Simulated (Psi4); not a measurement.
# WH2O4 (tungstic acid): TPSSh/def2-SVP (core potential)

What is the vertical ionisation energy of WH2O4 (tungstic acid) at TPSSh/def2-SVP (core potential)? 

The results are computed with Psi4 1.11.

1 further run of the same task is left out (set aside as unsound or not needed). Runs told in other sessions of the task aren't counted.

## 1. The system as given

WH2O4: 7 atoms, total charge 0, spin state singlet. SMILES: `[O]=[W](=[O])([OH])[OH]`. Geometry: relaxed at PBE0-D4/def2-TZVP. This is one conformer, not always the lowest.

Bond lengths: O1–W2 1.704 Å, W2–O3 1.704 Å, W2–O4 1.881 Å, W2–O5 1.881 Å, O4–H6 0.960 Å, O5–H7 0.960 Å. Angles: O1–W2–O3 108.9°, O1–W2–O4 109.9°, O1–W2–O5 108.7°, O3–W2–O4 108.7°, O3–W2–O5 109.9°, O4–W2–O5 110.7°, W2–O4–H6 125.0°, W2–O5–H7 125.0°.

## 2. The energy at TPSSh/def2-SVP (core potential)

Contents of input.inp:

```
memory 2200 mb

molecule system {
  0 1
  O
  W 1 1.70432
  O 2 1.704319 1 108.86557
  O 2 1.88119 3 108.70112 1 -119.70312
  O 2 1.881193 3 109.89948 1 118.94507
  H 4 0.959739 2 124.96904 3 128.95257
  H 5 0.959743 2 124.9656 3 9.91798
  units angstrom
  symmetry c1
}

set {
  basis def2-SVP
  puream true
  e_convergence 1e-09
  d_convergence 1e-08
  scf_type pk
  dft_radial_points 99
  dft_spherical_points 590
}

e, wfn = energy("tpssh", return_wfn=True)
oeprop(wfn, "QUADRUPOLE", "DIPOLE", "LOWDIN_CHARGES")
```

Command:

```bash
$ psi4 -i input.inp -o input.out -n 1
```

input.out, shortened:

```text
[...]
    !!!  WARNING: ECP capability is in beta. Please check occupations closely.  !!!
[...]
  Running in c1 symmetry.
[...]
  Nuclear repulsion =  223.985914785337428
[...]
  Multiplicity = 1
[...]
  Nalpha       = 24
  Nbeta        = 24
[...]
    Number of basis functions: 98
[...]
   @RKS iter   1:  -367.99431169885588   -2.05852e-01   1.70533e-02 DIIS/ADIIS
[...]
   @RKS iter  14:  -369.13724524408519   -3.52429e-12   7.93418e-09 DIIS
[...]
    Orbital Energies [Eh]
    ---------------------
    Doubly Occupied:
       1A    -19.106392     2A    -19.106337     3A    -19.072316
       4A    -19.072262     5A     -3.022100     6A     -1.692512
       7A     -1.688501     8A     -1.684197     9A     -0.987588
      10A     -0.979122    11A     -0.890705    12A     -0.875967
      13A     -0.531816    14A     -0.531366    15A     -0.413556
      16A     -0.409106    17A     -0.408960    18A     -0.390314
      19A     -0.360718    20A     -0.342478    21A     -0.339124
      22A     -0.320573    23A     -0.317259    24A     -0.292305
[...]
  @RKS Final Energy:  -369.13724524408519
   => Energetics <=
    Nuclear Repulsion Energy =            223.9859147853374282
    One-Electron Energy =                -974.1507290336944607
    Two-Electron Energy =                 419.6652525771197588
    DFT Exchange-Correlation Energy =     -38.6376835728479193
    Empirical Dispersion Energy =           0.0000000000000000
    VV10 Nonlocal Energy =                  0.0000000000000000
    Total Energy =                       -369.1372452440851930
[...]
 Multipole Moments:
 ------------------------------------------------------------------------------------
     Multipole            Electronic (a.u.)      Nuclear  (a.u.)        Total (a.u.)
 ------------------------------------------------------------------------------------
 L = 1.  Multiply by 2.5417464519 to convert [e a0] to [Debye]
 Dipole X            :          0.0017577           -0.0016057            0.0001520
 Dipole Y            :         -3.0870343            4.0461515            0.9591172
 Dipole Z            :         -2.2079063            2.8938173            0.6859110
 Magnitude           :                                                    1.1791437
 L = 2.  Multiply by 1.3450342976 to convert [e a0^2] to [Debye ang]
 Quadrupole XX       :       -198.3541069          170.3842032          -27.9699037
 Quadrupole XY       :         -2.3267729            5.1797669            2.8529940
[...]
```

Run time: 35 s. Hardware: 1 thread of AMD EPYC 9R45 (Zen 5), shared host; peak memory 1.1 GiB.

## 3. The doublet cation at the same level

Contents of job.json:

```json
{
  "schema_name": "qcschema_input",
  "schema_version": 1,
  "molecule": {
    "schema_name": "qcschema_molecule",
    "schema_version": 2,
    "symbols": ["O", "W", "O", "O", "O", "H", "H"],
    "geometry": [-2.65599117, 2.49526996, 0.19173161, -0.14070901, 0.49697907, 0.42212702, 1.58464874, 1.29017272, 3.02344842, -1.28310514, -2.84934795, 0.78897955, 1.85365125, 0.8335204, -2.50137378, -3.00266143, -3.38886476, 0.58562613, 3.64414786, 1.12225165, -2.51055785],
    "molecular_charge": 1,
    "molecular_multiplicity": 2,
    "fix_symmetry": "c1",
    "fix_com": true,
    "fix_orientation": true
  },
  "driver": "energy",
  "model": {
    "method": "tpssh",
    "basis": "def2-SVP"
  },
  "keywords": {
    "reference": "uks",
    "puream": true,
    "e_convergence": 1e-09,
    "d_convergence": 1e-08,
    "scf_type": "pk",
    "dft_radial_points": 99,
    "dft_spherical_points": 590,
    "maxiter": 100,
    "scf_properties": ["LOWDIN_CHARGES", "MULLIKEN_CHARGES", "WIBERG_LOWDIN_INDICES"]
  }
}
```

Command:

```bash
$ psi4 --qcschema job.json -n 1 --memory 2200MB
```

stdout, shortened:

```text
[...]
    !!!  WARNING: ECP capability is in beta. Please check occupations closely.  !!!
[...]
  Running in c1 symmetry.
[...]
  Nuclear repulsion =  223.985925013187341
[...]
  Multiplicity = 2
[...]
  Nalpha       = 24
  Nbeta        = 23
[...]
    Number of basis functions: 98
[...]
   @UKS iter   1:  -367.82153597151768   -8.19389e-02   1.48332e-02 DIIS/ADIIS
[...]
   @UKS iter  24:  -368.73800186883642   -2.55795e-12   4.08099e-09 DIIS
[...]
   @S^2 Observed:                7.808407884E-01
[...]
  @UKS Final Energy:  -368.73800186883642
   => Energetics <=
    Nuclear Repulsion Energy =            223.9859250131873409
    One-Electron Energy =                -961.7570659149466792
    Two-Electron Energy =                 407.3273673213228108
    DFT Exchange-Correlation Energy =     -38.2942282883999709
    Empirical Dispersion Energy =           0.0000000000000000
    VV10 Nonlocal Energy =                  0.0000000000000000
    Total Energy =                       -368.7380018688364203
  UHF NO Occupations:
  HONO-2 :   22  A 1.9993468
  HONO-1 :   23  A 1.9862297
[...]
 Multipole Moments:
 ------------------------------------------------------------------------------------
     Multipole            Electronic (a.u.)      Nuclear  (a.u.)        Total (a.u.)
 ------------------------------------------------------------------------------------
 L = 1.  Multiply by 2.5417464519 to convert [e a0] to [Debye]
 Dipole X            :          5.3094433           -5.3348103           -0.0253669
 Dipole Y            :        -18.7587851           18.8480149            0.0892298
 Dipole Z            :        -15.9311336           16.0071330            0.0759994
 Magnitude           :                                                    0.1199222
[...]
  Mulliken Charges: (a.u.)
   Center  Symbol    Alpha    Beta     Spin     Total
       1     O     4.36466  3.75978  0.60488 -0.12444
       2     W     6.20475  6.40140 -0.19666  1.39385
       3     O     4.36466  3.75979  0.60487 -0.12445
       4     O     4.17537  4.18131 -0.00594 -0.35669
       5     O     4.17537  4.18131 -0.00594 -0.35668
       6     H     0.35760  0.35820 -0.00061  0.28420
       7     H     0.35760  0.35820 -0.00061  0.28420
   Total alpha = 24.00000, Total beta = 23.00000, Total charge =  1.00000
  Lowdin Charges: (a.u.)
[...]
```

The result, in JSON:

```text
{
 "driver": "energy",
 "model": {
  "method": "tpssh",
  "basis": "def2-SVP"
 },
 "success": true,
 "return_result": -368.7380018688364,
 "properties": {
  "calcinfo_nbasis": 98,
  "calcinfo_nmo": 98,
  "calcinfo_nalpha": 24,
  "calcinfo_nbeta": 23,
  "calcinfo_natom": 7,
  "nuclear_repulsion_energy": 223.98592501318734,
  "return_energy": -368.7380018688364,
  "scf_one_electron_energy": -961.7570659149467,
  "scf_two_electron_energy": 407.3273673213228,
  "scf_xc_energy": -38.29422828839997,
  "scf_dipole_moment": [-0.025366932173331413, 0.08922977479462446, 0.07599936084118575],
  "scf_total_energy": -368.7380018688364,
  "scf_iterations": 24
 }
}
```

Run time: 100 s. Hardware: 1 thread of AMD EPYC 9R45 (Zen 5), shared host; peak memory 1.1 GiB.

## 4. What came out

Level: TPSSh/def2-SVP (core potential).

```
                                          quantity          value
                       singlet WH2O4: total energy  -369.13725 Eh
                      singlet WH2O4: dipole moment         3.00 D
                        singlet WH2O4: HOMO energy       -7.95 eV
                        singlet WH2O4: LUMO energy       -1.86 eV
                      singlet WH2O4: HOMO–LUMO gap        6.09 eV
                      doublet cation: total energy  -368.73800 Eh
doublet cation: HOMO energy (highest over α and β)      -15.07 eV
 doublet cation: LUMO energy (lowest over α and β)      -13.72 eV
                              doublet cation: ⟨S²⟩          0.781
vertical ionisation energy (to the doublet cation)      10.864 eV
```

In words: The vertical ionisation energy comes to 10.86 eV (1048 kJ/mol). −ε(HOMO) before ionisation, 7.95 eV, is 2.91 eV below this ionisation energy.
